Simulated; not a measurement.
**CH7NO2Si: vertical energies of changing the electron count from a Python script**

What does it cost to change the electron count of CH7NO2Si? The task is vertical energies of changing the electron count, for CH7NO2Si.

Program: an electronic-structure code, driven from Python. Level of theory: PBE0/def2-SVPD. These are calculated values, not measurements.

## 1. The structure

Bond lengths: N1–C2 1.389 Å, C2–O3 1.368 Å, C2–O4 1.431 Å, O4–Si5 1.623 Å, N1–H6 1.073 Å, N1–H7 1.040 Å, C2–H8 1.078 Å, O3–H9 1.002 Å, Si5–H10 1.458 Å, Si5–H11 1.463 Å, Si5–H12 1.513 Å. Angles (14 of 17 angles, heavy atoms first): N1–C2–O3 103.4°, N1–C2–O4 110.8°, O3–C2–O4 109.7°, C2–O4–Si5 119.5°, N1–C2–H8 111.5°, O3–C2–H8 109.0°, O4–C2–H8 112.1°, C2–N1–H6 106.0°, C2–N1–H7 106.1°, C2–O3–H9 105.9°, O4–Si5–H10 109.9°, O4–Si5–H11 108.1°, O4–Si5–H12 107.8°, H6–N1–H7 97.7°.

The script holds or builds the structure itself.

## 2. The script

The input, ch7no2si.py:

```python
import dft
from ase import Atoms


def energy(molecule, charge=0, unpaired=0):
    calc = molecule.calculation().basis(gaussian="def2-SVPD").functional("pbe0")
    if charge:
        calc = calc.charge(charge)
    if unpaired:
        calc = calc.spin("collinear", total=unpaired)
    return calc.run().report["free_energy_ev"]

atoms = Atoms(["N", "C", "O", "O", "Si", "H", "H", "H", "H", "H", "H", "H"], positions=[
    [-1.5353, -0.1198, 1.1905],
    [-0.3711, -0.4325, 0.5004],
    [0.5594, -0.5681, 1.4942],
    [0.0063, 0.6368, -0.3721],
    [1.1349, 0.3789, -1.5093],
    [-1.4844, 0.933, 1.3934],
    [-2.2925, -0.0872, 0.4779],
    [-0.4632, -1.37, -0.0245],
    [0.071, -0.3971, 2.3523],
    [0.911, -0.9121, -2.1485],
    [1.0528, 1.4654, -2.4861],
    [2.488, 0.4176, -0.8341],
])
geometry = dft.Crystal.molecule_from_ase(atoms)

parent = energy(geometry, 0, 0)
cation = energy(geometry, 1, 1)
print(f"E(N)   = {parent:.5f} eV")
print(f"E(N-1) = {cation:.5f} eV  (1 unpaired)")
print(f"vertical ionisation energy {cation - parent:.3f} eV")
anion = energy(geometry, -1, 1)
print(f"E(N+1) = {anion:.5f} eV  (1 unpaired)")
print(f"vertical electron affinity {parent - anion:.3f} eV" + ("" if anion < parent else " (unbound in this basis)"))
print(f"fundamental gap IP - EA = {cation + anion - 2 * parent:.3f} eV")
```

## 3. The input behind the calls

The package turns the script's settings into the engine's input (first run):

```yaml
crystal:
  periodic: [false, false, false]
  atoms:
    - { symbol: "N", position_ang: [-1.5353, -0.1198, 1.1905] }
    - { symbol: C, position_ang: [-0.3711, -0.4325, 0.5004] }
    - { symbol: O, position_ang: [0.5594, -0.5681, 1.4942] }
    - { symbol: O, position_ang: [0.0063, 0.6368, -0.3721] }
    - { symbol: Si, position_ang: [1.1349, 0.3789, -1.5093] }
    - { symbol: H, position_ang: [-1.4844, 0.933, 1.3934] }
    - { symbol: H, position_ang: [-2.2925, -0.0872, 0.4779] }
    - { symbol: H, position_ang: [-0.4632, -1.37, -0.0245] }
    - { symbol: H, position_ang: [0.071, -0.3971, 2.3523] }
    - { symbol: H, position_ang: [0.911, -0.9121, -2.1485] }
    - { symbol: H, position_ang: [1.0528, 1.4654, -2.4861] }
    - { symbol: H, position_ang: [2.488, 0.4176, -0.8341] }
basis:
  gaussian:
    orbitals: def2-SVPD
hamiltonian:
  xc: pbe0
```

## 4. Launch

The run is started by

```console
python ch7no2si.py
```

The log of the run:

```text
E(N)   = -14595.39976 eV
E(N-1) = -14585.20658 eV  (1 unpaired)
vertical ionisation energy 10.193 eV
E(N+1) = -14593.84325 eV  (1 unpaired)
vertical electron affinity -1.557 eV (unbound in this basis)
fundamental gap IP - EA = 11.750 eV
```

Wall time 74 s (1 thread of Arm Neoverse V2, shared host); peak memory 0.79 GiB.

## 5. What changed from run to run

The engine's inputs for the other runs:

Run 2, against run 1:

```diff
@@ -20,0 +21,4 @@
+magnetization:
+  spin_polarized: true
+  initial_magnetization: 1.0
+total_charge: 1.0
```

Run 3, against run 1:

```diff
@@ -20,0 +21,4 @@
+magnetization:
+  spin_polarized: true
+  initial_magnetization: 1.0
+total_charge: -1.0
```

## 6. The engine's runs

The 3 runs, in the order started:

| run | system | unpaired or total moment | energy (eV) | <S²> | SCF cycles | CPU time (s) |
| --- | --- | --- | --- | --- | --- | --- |
| 1 | CH7NO2Si | not set | -14595.3998 | 0.00 | 17 | 5.3 |
| 2 | CH7NO2Si, charge +1 | 1 | -14585.2066 | 0.76 | 42 | 20 |
| 3 | CH7NO2Si, charge -1 | 1 | -14593.8433 | 0.75 | 69 | 49 |

Totals carry meaning only in balanced differences at one level of theory.

## 7. What came out

| quantity | value |
| --- | --- |
| vertical ionisation energy | 10.193 eV |
| vertical electron affinity | -1.557 eV |
| runs compared | 3 |

What this shows: The ionisation energy is a difference of two total energies at the neutral geometry. The added electron isn't bound in this basis, so the negative affinity reflects the basis as much as the molecule. At this unrelaxed geometry removing an electron costs 10.19 eV and an added one is unbound in this basis (by 1.56 eV). Reading the output:
- The geometry is a force-field or estimated start, not a minimum of this method, and the basis set is short of its limit. All parts are taken at fixed geometry, without zero-point energy. At an unrelaxed start these energies can be a whole eV from those at the minimum, and a small affinity can change sign.
- A negative electron affinity means that the anion is unbound here; its size hangs on the basis and tends to about zero as the basis grows, and so does its part in any gap built on it.
